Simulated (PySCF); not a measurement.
# C₆O₆W: NMR shieldings

What do calculations give for the NMR shieldings of C₆O₆W (`[O+]#[C-]->[W](<-[C-]#[O+])(<-[C-]#[O+])(<-[C-]#[O+])(<-[C-]#[O+])<-[C-]#[O+]`)?

Programs: PySCF 2.14.0, with routines of our own; each step states its level. All values are computed. Atoms count from 0.

## 1. The starting structure

13 atoms, charge 0, multiplicity 1; geometry from: GFN2-xTB.

## 2. NMR shieldings: PBE/pcJ-1 W:dyall-v2z, spin-free

What the job is given:

```
{"job": {"xc": "PBE", "basis": {"default": "pcJ-1", "W": "dyall-v2z"}, "rel": "sf", "two": true, "kind": "hnmr"}, "charge": 0, "multiplicity": 1}
W      0.000500    -0.000490    -0.000290
C     -0.010280    -0.003130     2.009990
O     -0.018110    -0.004550     3.146920
C      0.009800     0.003590    -2.010640
O      0.015880     0.007930    -3.147280
C      2.010990     0.008450     0.005920
O      3.147770     0.013510     0.007530
C     -2.009940    -0.009170    -0.007770
O     -3.146620    -0.014910    -0.011960
C     -0.009640     2.009920     0.002960
O     -0.017310     3.146580     0.005540
C      0.010810    -2.010480    -0.001370
O      0.016160    -3.147280     0.000450
```

Level: PBE/pcJ-1 W:dyall-v2z GIAO NMR shielding, X2C without spin-orbit coupling but with the spin-dependent field terms, Gaussian nuclei, gas phase.

Run with:

```bash
$ OMP_NUM_THREADS=2 python heavy_run.py task.json out
```

The driver reads the jobs from task.json and runs them one after another.

The log of the run:

```text
spin-free SCF
coarse grid: 71096 points
cycle   1  E = -16821.9993032219  dE =  2.505e+00  |g| = 3.819e+00  |ddm| = 4.329e+00
cycle   2  E = -16782.7368833595  dE =  3.926e+01  |g| = 1.573e+01  |ddm| = 1.585e+01
cycle   3  E = -16823.2243135419  dE = -4.049e+01  |g| = 2.478e+00  |ddm| = 1.444e+01
cycle   4  E = -16822.5646336290  dE =  6.597e-01  |g| = 2.696e+00  |ddm| = 1.878e+00
cycle   5  E = -16823.7692150083  dE = -1.205e+00  |g| = 1.651e-01  |ddm| = 1.204e+00
cycle   6  E = -16823.7703817863  dE = -1.167e-03  |g| = 1.055e-01  |ddm| = 1.092e-01
cycle   7  E = -16823.7720780206  dE = -1.696e-03  |g| = 5.691e-02  |ddm| = 1.287e-01
cycle   8  E = -16823.7727082426  dE = -6.302e-04  |g| = 1.618e-02  |ddm| = 5.867e-02
cycle   9  E = -16823.7727545961  dE = -4.635e-05  |g| = 7.368e-03  |ddm| = 1.514e-02
cycle  10  E = -16823.7727675302  dE = -1.293e-05  |g| = 1.069e-03  |ddm| = 6.897e-03
cycle  11  E = -16823.7727677170  dE = -1.868e-07  |g| = 5.943e-04  |ddm| = 1.097e-03
final grid: 150088 points
cycle  12  E = -16823.7734574617  dE = -9.314e-05  |g| = 6.720e-02  |ddm| = 4.670e-03
cycle  13  E = -16823.7734498431  dE =  7.619e-06  |g| = 5.891e-03  |ddm| = 5.304e-03
cycle  14  E = -16823.7733727798  dE =  7.706e-05  |g| = 1.839e-02  |ddm| = 1.708e-02
cycle  15  E = -16823.7734580355  dE = -8.526e-05  |g| = 1.105e-03  |ddm| = 1.341e-02
cycle  16  E = -16823.7734582888  dE = -2.533e-07  |g| = 1.946e-04  |ddm| = 7.755e-04
cycle  17  E = -16823.7734582917  dE = -2.878e-09  |g| = 7.574e-05  |ddm| = 1.270e-04
converged SCF energy = -16823.7734582917
two-component SCF
cycle   1  E = -16823.7734582903  dE = -1.682e+04  |FDS-SDF| = 7.574e-05
cycle   2  E = -16823.7734582736  dE =  1.663e-08  |FDS-SDF| = 3.173e-04
cycle   3  E = -16823.7734582911  dE = -1.752e-08  |FDS-SDF| = 2.011e-05
converged, E = -16823.7734582911

Field gradients (au) and densities at the nuclei (bohr^-3)
atom        Vxx        Vyy        Vzz        centre      nuclear mean
  0 W     -0.0040    -0.0084     0.0124    1423138.829    1319066.450
  1 C      0.3239     0.3241    -0.6480        126.918        126.915
  2 O      0.1285     0.1288    -0.2573        312.092        312.081
  3 C      0.3240     0.3242    -0.6482        126.918        126.916
  4 O      0.1292     0.1295    -0.2587        312.092        312.081
  5 C      0.3240     0.3241    -0.6481        126.918        126.916
  6 O      0.1289     0.1293    -0.2582        312.092        312.081
  7 C      0.3240     0.3241    -0.6481        126.918        126.916
  8 O      0.1291     0.1294    -0.2585        312.092        312.081
  9 C      0.3239     0.3242    -0.6482        126.918        126.916
 10 O      0.1289     0.1297    -0.2586        312.092        312.081
 11 C      0.3239     0.3242    -0.6480        126.918        126.916
 12 O      0.1285     0.1293    -0.2578        312.092        312.081
without picture change
  0 W                            0.0154                   3653660.091

Core orbital energies (eV)
atom   shell        mean    spread
  0 W  1s       -69255.759   0.000
  0 W  2s       -11951.336   0.000
  0 W  3s        -2752.154   0.000
  0 W  4s         -566.791   0.000
  0 W  5s          -77.800   0.000
  0 W  6s          -19.052   0.000
  0 W  2p1/2    -10488.387   0.000
  0 W  2p3/2    -10488.387   0.000
  0 W  3p1/2     -2316.458   0.000
  0 W  3p3/2     -2316.458   0.000
  0 W  4p1/2      -423.078   0.000
  0 W  4p3/2      -423.078   0.000
  0 W  5p1/2       -42.691   0.000
  0 W  5p3/2       -42.690   0.002
  0 W  3d3/2     -1798.237   0.000
  0 W  3d5/2     -1798.223   0.000
  0 W  4d3/2      -236.660   0.000
  0 W  4d5/2      -236.604   0.000
  0 W  4f5/2       -32.089   0.000
  0 W  4f7/2       -32.026   0.049

vertical triplet (scalar unrestricted SCF): 3.572 eV

Shielding tensors (ppm)
atom      isotropic    diamagn.    paramagn.     s11        s22        s33       span
  0 W      8777.87     7736.74     1041.13    8777.22    8777.98    8778.41       1.19
  1 C       -16.45      252.44     -268.89    -160.67    -160.66     271.97     432.65
  2 O       -62.01      400.98     -462.99    -268.84    -268.76     351.57     620.41
  3 C       -16.37      252.44     -268.81    -160.55    -160.54     271.98     432.54
  4 O       -61.84      400.98     -462.82    -268.58    -268.49     351.55     620.13
  5 C       -16.42      252.43     -268.85    -160.61    -160.60     271.96     432.57
  6 O       -61.97      400.98     -462.95    -268.73    -268.66     351.49     620.22
  7 C       -16.38      252.44     -268.82    -160.57    -160.56     272.00     432.57
  8 O       -61.83      400.98     -462.82    -268.61    -268.55     351.66     620.27
  9 C       -16.36      252.44     -268.80    -160.56    -160.54     272.01     432.57
 10 O       -61.82      400.98     -462.80    -268.65    -268.49     351.69     620.33
 11 C       -16.41      252.44     -268.85    -160.61    -160.59     271.96     432.56
 12 O       -61.91      400.98     -462.89    -268.66    -268.50     351.44     620.10
```

Run time: 4.6 min. Hardware: 2 threads of AMD EPYC 7R43, shared host; peak memory 3.4 GiB.

## 3. NMR shieldings: PBE/pcJ-1 W:dyall-v2z, non-relativistic

Settings changed since step 2:

```diff
@@ -1,2 +1,2 @@
-{"job": {"xc": "PBE", "basis": {"default": "pcJ-1", "W": "dyall-v2z"}, "rel": "sf", "two": true, "kind": "hnmr"}, "charge": 0, "multiplicity": 1}
+{"job": {"xc": "PBE", "basis": {"default": "pcJ-1", "W": "dyall-v2z"}, "rel": "nr", "kind": "hnmr"}, "charge": 0, "multiplicity": 1}
 W      0.000500    -0.000490    -0.000290
```

Method: PBE/pcJ-1 W:dyall-v2z GIAO NMR shielding, non-relativistic, Gaussian nuclei, gas phase.

The log of the run:

```text
non-relativistic SCF
coarse grid: 71096 points
cycle   1  E = -15965.4812752917  dE = -2.110e+03  |g| = 3.118e+01  |ddm| = 7.935e+00
cycle   2  E = -15914.1769794650  dE =  5.130e+01  |g| = 2.526e+01  |ddm| = 1.927e+01
cycle   3  E = -15603.5207363993  dE =  3.107e+02  |g| = 3.883e+01  |ddm| = 1.277e+02
cycle   4  E = -15960.5460006773  dE = -3.570e+02  |g| = 1.114e+01  |ddm| = 1.307e+02
cycle   5  E = -15931.5968415091  dE =  2.895e+01  |g| = 1.292e+01  |ddm| = 1.476e+01
cycle   6  E = -15965.1977562166  dE = -3.360e+01  |g| = 4.604e+00  |ddm| = 1.360e+01
cycle   7  E = -15968.7295872211  dE = -3.532e+00  |g| = 2.895e+00  |ddm| = 8.268e+00
cycle   8  E = -15969.9958039076  dE = -1.266e+00  |g| = 1.714e+00  |ddm| = 3.577e+00
cycle   9  E = -15970.4045029172  dE = -4.087e-01  |g| = 5.113e-01  |ddm| = 1.551e+00
cycle  10  E = -15970.4325834107  dE = -2.808e-02  |g| = 3.346e-01  |ddm| = 2.841e-01
cycle  11  E = -15970.4445454000  dE = -1.196e-02  |g| = 2.261e-01  |ddm| = 2.375e-01
cycle  12  E = -15970.4542258700  dE = -9.680e-03  |g| = 4.452e-02  |ddm| = 1.548e-01
cycle  13  E = -15970.4545354863  dE = -3.096e-04  |g| = 1.020e-02  |ddm| = 2.572e-02
cycle  14  E = -15970.4545551329  dE = -1.965e-05  |g| = 4.039e-03  |ddm| = 9.787e-03
cycle  15  E = -15970.4545586928  dE = -3.560e-06  |g| = 6.883e-04  |ddm| = 2.835e-03
final grid: 150088 points
cycle  16  E = -15970.4543043414  dE = -7.268e-08  |g| = 3.973e-03  |ddm| = 4.698e-03
cycle  17  E = -15970.4542991500  dE =  5.191e-06  |g| = 5.059e-03  |ddm| = 4.668e-03
cycle  18  E = -15970.4543017414  dE = -2.591e-06  |g| = 3.759e-03  |ddm| = 5.800e-03
cycle  19  E = -15970.4543042626  dE = -2.521e-06  |g| = 1.982e-03  |ddm| = 3.253e-03
cycle  20  E = -15970.4543049758  dE = -7.131e-07  |g| = 3.557e-04  |ddm| = 1.529e-03
cycle  21  E = -15970.4543049993  dE = -2.355e-08  |g| = 1.114e-04  |ddm| = 3.025e-04
cycle  22  E = -15970.4543050019  dE = -2.601e-09  |g| = 1.329e-05  |ddm| = 7.366e-05
converged SCF energy = -15970.4543050019
check of the scalar solution
cycle   1  E = -15970.4543050019  dE = -1.597e+04  |FDS-SDF| = 1.329e-05
cycle   2  E = -15970.4543050017  dE =  2.256e-10  |FDS-SDF| = 3.369e-05
converged, E = -15970.4543050017

Field gradients (au) and densities at the nuclei (bohr^-3)
atom        Vxx        Vyy        Vzz        centre      nuclear mean
  0 W     -0.0027    -0.0060     0.0086     286060.040     284422.058
  1 C      0.3344     0.3346    -0.6690        126.381        126.378
  2 O      0.1475     0.1478    -0.2953        309.497        309.484
  3 C      0.3346     0.3347    -0.6693        126.381        126.378
  4 O      0.1481     0.1484    -0.2965        309.497        309.484
  5 C      0.3345     0.3347    -0.6692        126.381        126.378
  6 O      0.1479     0.1482    -0.2960        309.497        309.484
  7 C      0.3346     0.3347    -0.6692        126.381        126.378
  8 O      0.1480     0.1483    -0.2964        309.497        309.484
  9 C      0.3345     0.3348    -0.6693        126.381        126.378
 10 O      0.1479     0.1486    -0.2965        309.497        309.484
 11 C      0.3344     0.3347    -0.6691        126.381        126.378
 12 O      0.1475     0.1482    -0.2957        309.497        309.484

Core orbital energies (eV)
atom   shell        mean    spread
  0 W  1s       -63742.879   0.000
  0 W  2s       -10475.457   0.000
  0 W  3s        -2389.827   0.000
  0 W  4s         -476.645   0.000
  0 W  5s          -62.898   0.000
  0 W  2p       -10041.407   0.000
  0 W  3p        -2188.538   0.000
  0 W  4p         -392.519   0.000
  0 W  5p          -39.039   0.003
  0 W  3d        -1813.092   0.013
  0 W  4d         -239.199   0.066
  0 W  4f          -39.385   0.101

Shielding tensors (ppm)
atom      isotropic    diamagn.    paramagn.     s11        s22        s33       span
  0 W      4534.02     8747.66    -4213.65    4533.39    4534.11    4534.55       1.17
  1 C       -19.78      254.30     -274.08    -166.60    -166.59     273.85     440.46
  2 O       -72.88      403.35     -476.22    -287.45    -287.38     356.20     643.65
  3 C       -19.69      254.30     -274.00    -166.48    -166.47     273.86     440.34
  4 O       -72.70      403.35     -476.05    -287.18    -287.10     356.18     643.36
  5 C       -19.74      254.30     -274.04    -166.54    -166.53     273.84     440.39
  6 O       -72.83      403.34     -476.17    -287.34    -287.27     356.13     643.47
  7 C       -19.70      254.30     -274.01    -166.50    -166.48     273.88     440.38
  8 O       -72.70      403.35     -476.04    -287.21    -287.15     356.27     643.48
  9 C       -19.69      254.30     -273.99    -166.49    -166.46     273.89     440.38
 10 O       -72.69      403.35     -476.03    -287.25    -287.10     356.30     643.56
 11 C       -19.74      254.31     -274.05    -166.54    -166.52     273.84     440.38
 12 O       -72.77      403.34     -476.12    -287.27    -287.12     356.08     643.35
```

It took 81 s on 2 threads of AMD EPYC 7R43, shared host; peak memory 3 GiB.

## 4. NMR shieldings: GIAO PBE/pcJ-1 W:def2-TZVP, core potentials from Rb on, else non-relativistic

Settings changed since step 3:

```diff
@@ -1,2 +1,2 @@
-{"job": {"xc": "PBE", "basis": {"default": "pcJ-1", "W": "dyall-v2z"}, "rel": "nr", "kind": "hnmr"}, "charge": 0, "multiplicity": 1}
+{"job": {"xc": "PBE", "basis": {"default": "pcJ-1", "W": "def2-TZVP"}, "rel": "ecp", "pop": false, "kind": "hnmr"}, "charge": 0, "multiplicity": 1}
 W      0.000500    -0.000490    -0.000290
```

Level: GIAO PBE/pcJ-1 W:def2-TZVP NMR shielding, scalar-relativistic core potentials on the heavy atoms, no spin-orbit coupling, gas phase.

The log of the run:

```text
coarse grid: 71096 points
cycle   1  E = -746.4184756977  dE = -1.927e+01  |g| = 1.062e+00  |ddm| = 9.514e+00
cycle   2  E = -745.0781956604  dE =  1.340e+00  |g| = 2.988e+00  |ddm| = 1.823e+00
cycle   3  E = -746.4253430500  dE = -1.347e+00  |g| = 8.425e-01  |ddm| = 1.678e+00
cycle   4  E = -746.5692209000  dE = -1.439e-01  |g| = 3.789e-01  |ddm| = 8.227e-01
cycle   5  E = -746.6011057472  dE = -3.188e-02  |g| = 6.206e-02  |ddm| = 2.582e-01
cycle   6  E = -746.6018319856  dE = -7.262e-04  |g| = 1.514e-02  |ddm| = 3.107e-02
cycle   7  E = -746.6018803449  dE = -4.836e-05  |g| = 1.570e-03  |ddm| = 9.327e-03
cycle   8  E = -746.6018799230  dE =  4.219e-07  |g| = 1.878e-03  |ddm| = 2.342e-03
final grid: 150088 points
cycle   9  E = -746.6017164640  dE =  1.002e-05  |g| = 6.376e-03  |ddm| = 9.579e-03
cycle  10  E = -746.6015943449  dE =  1.221e-04  |g| = 2.182e-02  |ddm| = 2.290e-02
cycle  11  E = -746.6017277395  dE = -1.334e-04  |g| = 8.810e-04  |ddm| = 1.775e-02
cycle  12  E = -746.6017278825  dE = -1.429e-07  |g| = 1.698e-04  |ddm| = 4.780e-04
cycle  13  E = -746.6017278862  dE = -3.678e-09  |g| = 9.762e-05  |ddm| = 1.417e-04
cycle  14  E = -746.6017278881  dE = -1.892e-09  |g| = 1.833e-05  |ddm| = 6.636e-05
cycle  15  E = -746.6017278881  dE = -5.662e-11  |g| = 9.285e-06  |ddm| = 1.558e-05
converged SCF energy = -746.6017278881

GIAO shielding tensors (ppm)
atom      isotropic    diamagn.    paramagn.     s11        s22        s33       span
  0 W          nan         nan         nan        nan        nan        nan        nan
  1 C      -17.710     257.190    -274.900   -160.062   -160.054    266.986    427.048
  2 O      -64.768     402.917    -467.685   -270.276   -270.195    346.168    616.443
  3 C      -17.620     257.192    -274.812   -159.937   -159.921    266.997    426.934
  4 O      -64.491     402.917    -467.408   -269.849   -269.767    346.144    615.993
  5 C      -17.673     257.188    -274.862   -160.005   -159.987    266.972    426.977
  6 O      -64.770     402.914    -467.684   -270.184   -270.146    346.020    616.204
  7 C      -17.625     257.196    -274.821   -159.958   -159.928    267.011    426.970
  8 O      -64.527     402.921    -467.448   -269.949   -269.826    346.193    616.142
  9 C      -17.611     257.194    -274.806   -159.943   -159.918    267.028    426.971
 10 O      -64.666     402.920    -467.586   -270.158   -270.003    346.164    616.322
 11 C      -17.660     257.188    -274.847   -159.986   -159.962    266.968    426.953
 12 O      -64.642     402.915    -467.557   -269.996   -269.838    345.909    615.905
```

Wall time 70 s (2 threads of AMD EPYC 7R43, shared host); peak memory 2.6 GiB.

An atom whose core is replaced by a potential has no meaningful shielding, so its row holds no numbers.

## 5. Shieldings side by side

```csv
run,W0,O2,O8,O10,O12,O4,O6,time
"step 2, PBE/pcJ-1 W:dyall-v2z, spin-free with spin-dependent field terms",8777.9,-62.0,-61.8,-61.8,-61.9,-61.8,-62.0,4.6 min
"step 3, PBE/pcJ-1 W:dyall-v2z, non-relativistic",4534.0,-72.9,-72.7,-72.7,-72.8,-72.7,-72.8,81 s
"step 4, GIAO PBE/pcJ-1 W:def2-TZVP, core potentials from Rb on, else non-relativistic",–,-64.8,-64.5,-64.7,-64.6,-64.5,-64.8,70 s
```

## 6. Outcome

```
                                                                                          quantity                                                                                                                                     value
             shieldings (step 2, PBE/pcJ-1 W:dyall-v2z, spin-free with spin-dependent field terms)  W0 8777.9, C1 -16.5, O2 -62.0, C3 -16.4, O4 -61.8, C5 -16.4, O6 -62.0, C7 -16.4, O8 -61.8, C9 -16.4, O10 -61.8, C11 -16.4, O12 -61.9 ppm
                                      shieldings (step 3, PBE/pcJ-1 W:dyall-v2z, non-relativistic)  W0 4534.0, C1 -19.8, O2 -72.9, C3 -19.7, O4 -72.7, C5 -19.7, O6 -72.8, C7 -19.7, O8 -72.7, C9 -19.7, O10 -72.7, C11 -19.7, O12 -72.8 ppm
shieldings (step 4, GIAO PBE/pcJ-1 W:def2-TZVP, core potentials from Rb on, else non-relativistic)             C1 -17.7, O2 -64.8, C3 -17.6, O4 -64.5, C5 -17.7, O6 -64.8, C7 -17.6, O8 -64.5, C9 -17.6, O10 -64.7, C11 -17.7, O12 -64.6 ppm
```

**Reading.** The steps not marked spin–orbit leave spin-orbit coupling out. W0 moves most between the runs, by 4244 ppm; the labels say what changes from run to run. No run holds spin-orbit coupling, which is large for shieldings at and beside heavy atoms. The geometry comes from tight binding, which is rough for metal atoms, and these values hang on it.
